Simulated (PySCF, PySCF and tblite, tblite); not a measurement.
**C₆H₉NSi: a path driven as pyramidal inversion, and NMR exchange**

How fast is pyramidal inversion in C₆H₉NSi (`N[SiH2]C1=C[C@@H]2C=C[C@H]12`), and when do the exchanging lines merge?

Computed with tblite 0.8.0 (tight binding) and PySCF 2.14.0 (DFT, with response routines of our own); each step states its level. Atoms count from 0 throughout.

## Step 1: The starting structure

17 atoms, charge 0, multiplicity 1; geometry from: force field or distance geometry start.

Bonds of the start (Å): C2–C3 1.36, C2–C7 1.52, C3–C4 1.51, C3–H12 1.09, C4–C5 1.51, C4–C7 1.54, C4–H13 1.10, C5–C6 1.35, C5–H14 1.09, C6–C7 1.52, C6–H15 1.09, C7–H16 1.09, N0–H8 1.02, N0–H9 1.00, N0–Si1 1.71, Si1–C2 1.85, Si1–H10 1.47, Si1–H11 1.47.

## Step 2: GFN2-xTB relaxation, start minimum

Job settings and geometry (Å):

```
{"job": {"xc": "GFN2-xTB", "basis": "xTB", "kind": "relax"}, "charge": 0, "multiplicity": 1}
N      2.347900    -1.057000     1.045100
Si     2.123000    -0.030700    -0.301900
C      0.328500     0.419300    -0.396300
C     -0.429900     1.475700     0.011900
C     -1.718200     0.899100    -0.531600
C     -2.476700    -0.092500     0.317700
C     -1.728200    -1.137800    -0.092200
C     -0.862000    -0.294300    -1.006000
H      1.896800    -0.626000     1.851500
H      3.324900    -1.110600     1.270400
H      2.602900    -0.752000    -1.493800
H      2.959300     1.149800    -0.022700
H     -0.221000     2.387800     0.570400
H     -2.248100     1.451800    -1.318700
H     -3.301800     0.029500     1.016100
H     -1.726400    -2.199200     0.160700
H     -0.877900    -0.500900    -2.081200
```

Run with:

```console
$ OMP_NUM_THREADS=1 python ens_run.py task.json out
```

This one command runs the whole study; its stages follow in the order run.

The program printed:

```text
step      E/eV     max force
  0    -597.83225    1.449
  1    -597.89707    0.893
  2    -597.93021    0.482
  3    -597.97406    0.629
  4    -598.02070    0.576
  5    -598.06021    0.623
  6    -598.08997    0.500
  7    -598.10641    0.339
  8    -598.11435    0.212
  9    -598.12042    0.191
 10    -598.12392    0.146
 11    -598.12795    0.145
 12    -598.13127    0.142
 13    -598.13389    0.127
 14    -598.13597    0.114
 15    -598.13786    0.134
 16    -598.13935    0.104
 17    -598.14032    0.071
 18    -598.14094    0.060
 19    -598.14145    0.055
 20    -598.14191    0.061
 21    -598.14231    0.045
 22    -598.14264    0.044
 23    -598.14290    0.041
 24    -598.14315    0.043
 25    -598.14341    0.053
 26    -598.14370    0.051
 27    -598.14405    0.060
 28    -598.14444    0.065
 29    -598.14481    0.051
 30    -598.14518    0.048
 31    -598.14561    0.054
 32    -598.14614    0.072
 33    -598.14672    0.063
 34    -598.14723    0.061
 35    -598.14764    0.065
 36    -598.14805    0.063
 37    -598.14861    0.086
 38    -598.14930    0.082
 39    -598.14987    0.049
 40    -598.15016    0.031
 41    -598.15030    0.029
 42    -598.15039    0.028
 43    -598.15047    0.023
 44    -598.15056    0.022
 45    -598.15066    0.027
 46    -598.15076    0.025
 47    -598.15085    0.025
 48    -598.15094    0.025
 49    -598.15102    0.021
 50    -598.15110    0.023
 51    -598.15118    0.021
 52    -598.15125    0.023
 53    -598.15132    0.024
 54    -598.15140    0.023
 55    -598.15149    0.025
 56    -598.15158    0.019
 57    -598.15164    0.021
 58    -598.15170    0.020
 59    -598.15176    0.024
 60    -598.15183    0.028
 61    -598.15193    0.026
 62    -598.15205    0.028
 63    -598.15215    0.022
 64    -598.15224    0.023
 65    -598.15233    0.026
 66    -598.15241    0.022
 67    -598.15247    0.016
 68    -598.15252    0.017
 69    -598.15256    0.019
 70    -598.15261    0.022
 71    -598.15269    0.021
 72    -598.15277    0.025
 73    -598.15284    0.020
 74    -598.15290    0.019
 75    -598.15296    0.020
 76    -598.15303    0.019
 77    -598.15309    0.017
 78    -598.15314    0.017
 79    -598.15322    0.024
 80    -598.15332    0.027
 81    -598.15345    0.035
 82    -598.15357    0.031
 83    -598.15367    0.024
 84    -598.15377    0.027
 85    -598.15387    0.029
 86    -598.15401    0.033
 87    -598.15422    0.036
 88    -598.15450    0.047
 89    -598.15479    0.045
 90    -598.15502    0.031
 91    -598.15517    0.035
 92    -598.15527    0.060
 93    -598.15543    0.034
 94    -598.15556    0.026
 95    -598.15571    0.024
 96    -598.15576    0.027
 97    -598.15585    0.025
 98    -598.15595    0.020
 99    -598.15603    0.021
100    -598.15609    0.028
101    -598.15615    0.019
102    -598.15622    0.021
103    -598.15633    0.027
104    -598.15654    0.032
105    -598.15681    0.045
106    -598.15709    0.046
107    -598.15736    0.051
108    -598.15767    0.051
109    -598.15809    0.047
110    -598.15856    0.048
111    -598.15874    0.061
112    -598.15901    0.050
113    -598.15925    0.035
114    -598.15940    0.034
115    -598.15963    0.055
116    -598.15988    0.053
117    -598.16022    0.053
118    -598.16055    0.036
119    -598.16088    0.035
120    -598.16118    0.045
121    -598.16153    0.069
122    -598.16199    0.059
123    -598.16282    0.071
124    -598.16364    0.056
125    -598.16450    0.067
126    -598.16512    0.048
127    -598.16533    0.096
128    -598.16585    0.047
129    -598.16618    0.040
130    -598.16678    0.035
131    -598.16702    0.039
132    -598.16722    0.034
133    -598.16739    0.038
134    -598.16752    0.036
135    -598.16762    0.027
136    -598.16773    0.023
137    -598.16784    0.023
138    -598.16795    0.021
139    -598.16802    0.021
140    -598.16807    0.020
141    -598.16812    0.016
142    -598.16818    0.019
143    -598.16822    0.021
144    -598.16825    0.021
145    -598.16828    0.017
146    -598.16831    0.013
147    -598.16834    0.013
148    -598.16836    0.012
149    -598.16838    0.013
150    -598.16841    0.017
151    -598.16843    0.021
152    -598.16846    0.021
153    -598.16850    0.027
154    -598.16856    0.024
155    -598.16862    0.026
156    -598.16871    0.021
157    -598.16877    0.016
158    -598.16881    0.013
159    -598.16885    0.017
160    -598.16889    0.024
161    -598.16893    0.026
162    -598.16900    0.034
163    -598.16906    0.023
164    -598.16910    0.012
165    -598.16912    0.024
166    -598.16914    0.013
167    -598.16918    0.010
168    -598.16923    0.018
169    -598.16926    0.018
170    -598.16927    0.023
171    -598.16931    0.010
172    -598.16932    0.008
173    -598.16936    0.014
174    -598.16938    0.013
175    -598.16943    0.012
176    -598.16946    0.013
177    -598.16940    0.045
178    -598.16949    0.009
179    -598.16950    0.009
180    -598.16951    0.026
181    -598.16954    0.007
182    -598.16955    0.007
183    -598.16957    0.014
184    -598.16957    0.008
185    -598.16959    0.006
186    -598.16960    0.008
187    -598.16962    0.013
188    -598.16964    0.010
189    -598.16966    0.010
190    -598.16968    0.011
191    -598.16969    0.017
192    -598.16972    0.013
193    -598.16973    0.010
194    -598.16975    0.010
195    -598.16976    0.006
196    -598.16977    0.011
197    -598.16978    0.008
198    -598.16979    0.010
199    -598.16979    0.011
200    -598.16980    0.005
201    -598.16980    0.008
202    -598.16981    0.011
203    -598.16982    0.008
204    -598.16982    0.003
205    -598.16982    0.002
```

Run time: 2.4 s. Hardware: 1 thread of Intel Xeon Platinum 8175M at 2.50GHz, shared host.

Relaxing gained 0.338 eV and moved the atoms by 0.89 Å on average (rms).

## Step 3: Relaxed scan, inversion

Job settings and geometry (Å):

```
{"job": {"xc": "GFN2-xTB", "basis": "xTB", "coordinate": [["t", [9, 1, 8, 0], 0.3333333333333333], ["t", [1, 8, 9, 0], 0.3333333333333333], ["t", [8, 9, 1, 0], 0.3333333333333333]], "kind": "drive"}, "charge": 0, "multiplicity": 1}
N      2.275935    -1.403316     0.269893
Si     2.136410     0.297773     0.029529
C      0.329723     0.545289    -0.377282
C     -0.505143     1.583213    -0.480336
C     -1.723740     0.750274    -0.793620
C     -2.405228     0.180049     0.429524
C     -1.586623    -0.864701     0.518456
C     -0.768708    -0.471238    -0.684481
H      1.572285    -1.874496     0.815532
H      3.181312    -1.797450     0.465824
H      3.014535     0.603076    -1.103075
H      2.493259     1.147237     1.179909
H     -0.400588     2.644766    -0.349422
H     -2.319966     0.987231    -1.668113
H     -3.223118     0.556056     1.015805
H     -1.478015    -1.681691     1.208184
H     -0.599329    -1.190040    -1.476765
```

The program printed:

```text
point  coordinate     E/eV
  0    -17.500     -598.16498
  1    -11.800     -598.15486
  2     -6.000     -598.14348
  3     -0.200     -598.13461
  4      5.700     -598.12930
  5     11.700     -598.14644
  6     17.400     -598.15349
  7     23.000     -598.15569
```

Wall time 1.6 s (1 thread of Intel Xeon Platinum 8175M at 2.50GHz, shared host).

The highest point is number 4, 0.8 kcal/mol above the first.

## Step 4: Nudged elastic band, leg 1

The job, as its differences from that of step 3:

```diff
@@ -1,2 +1,2 @@
-{"job": {"xc": "GFN2-xTB", "basis": "xTB", "coordinate": [["t", [9, 1, 8, 0], 0.3333333333333333], ["t", [1, 8, 9, 0], 0.3333333333333333], ["t", [8, 9, 1, 0], 0.3333333333333333]], "kind": "drive"}, "charge": 0, "multiplicity": 1}
+{"job": {"xc": "GFN2-xTB", "basis": "xTB", "kind": "neb"}, "charge": 0, "multiplicity": 1}
 N      2.275935    -1.403316     0.269893
```

The program printed:

```text
image   E - E0 / eV
  0       0.0000
  1       0.0217
  2       0.0411
  3       0.0289
  4       0.0182
  5       0.0132
  6       0.0101
```

It took 2.1 s on 1 thread of Intel Xeon Platinum 8175M at 2.50GHz, shared host; peak memory 0.19 GiB.

The highest point is number 2, 0.9 kcal/mol above the first.

## Step 5: Saddle search, leg 1

Job settings and geometry (Å):

```
{"job": {"xc": "GFN2-xTB", "basis": "xTB", "kind": "saddle"}, "charge": 0, "multiplicity": 1}
N      2.315694    -1.336256     0.551540
Si     2.142993     0.311124     0.107485
C      0.333309     0.539613    -0.308117
C     -0.500475     1.577557    -0.419524
C     -1.718734     0.745839    -0.735302
C     -2.405757     0.181244     0.486463
C     -1.591536    -0.865954     0.580565
C     -0.766086    -0.476939    -0.619455
H      1.535323    -1.944968     0.715943
H      3.178840    -1.838981     0.461979
H      2.983445     0.595874    -1.064072
H      2.512459     1.203232     1.216443
H     -0.395283     2.639071    -0.290027
H     -2.315656     0.982113    -1.609352
H     -3.226772     0.561182     1.065595
H     -1.485266    -1.679485     1.274568
H     -0.596498    -1.194267    -1.414731
```

The program printed:

```text
step      E/eV     max force
  0    -598.12871   0.0415
  1    -598.13346   0.1963
  2    -598.13089   0.0617
  3    -598.13295   0.0375
  4    -598.13482   0.1585
  5    -598.13396   0.0550
  6    -598.13492   0.0487
  7    -598.13602   0.0681
  8    -598.13694   0.0921
  9    -598.13771   0.1169
 10    -598.13843   0.1013
 11    -598.13918   0.0780
 12    -598.13944   0.0506
 13    -598.13951   0.0130
 14    -598.13951   0.0315
 15    -598.13950   0.0320
 16    -598.13953   0.0057
 17    -598.13953   0.0010
lowest wavenumbers (cm-1): -325.0 24.1 91.8 142.1 205.6 244.6
```

Wall time 7.6 s (1 thread of Intel Xeon Platinum 8175M at 2.50GHz, shared host); peak memory 0.19 GiB.

Point group C1; 1 imaginary mode, 325i cm⁻¹, carried by H8, N0, H9. Steps downhill from it reached both ends.

[end of part 1 of 2]
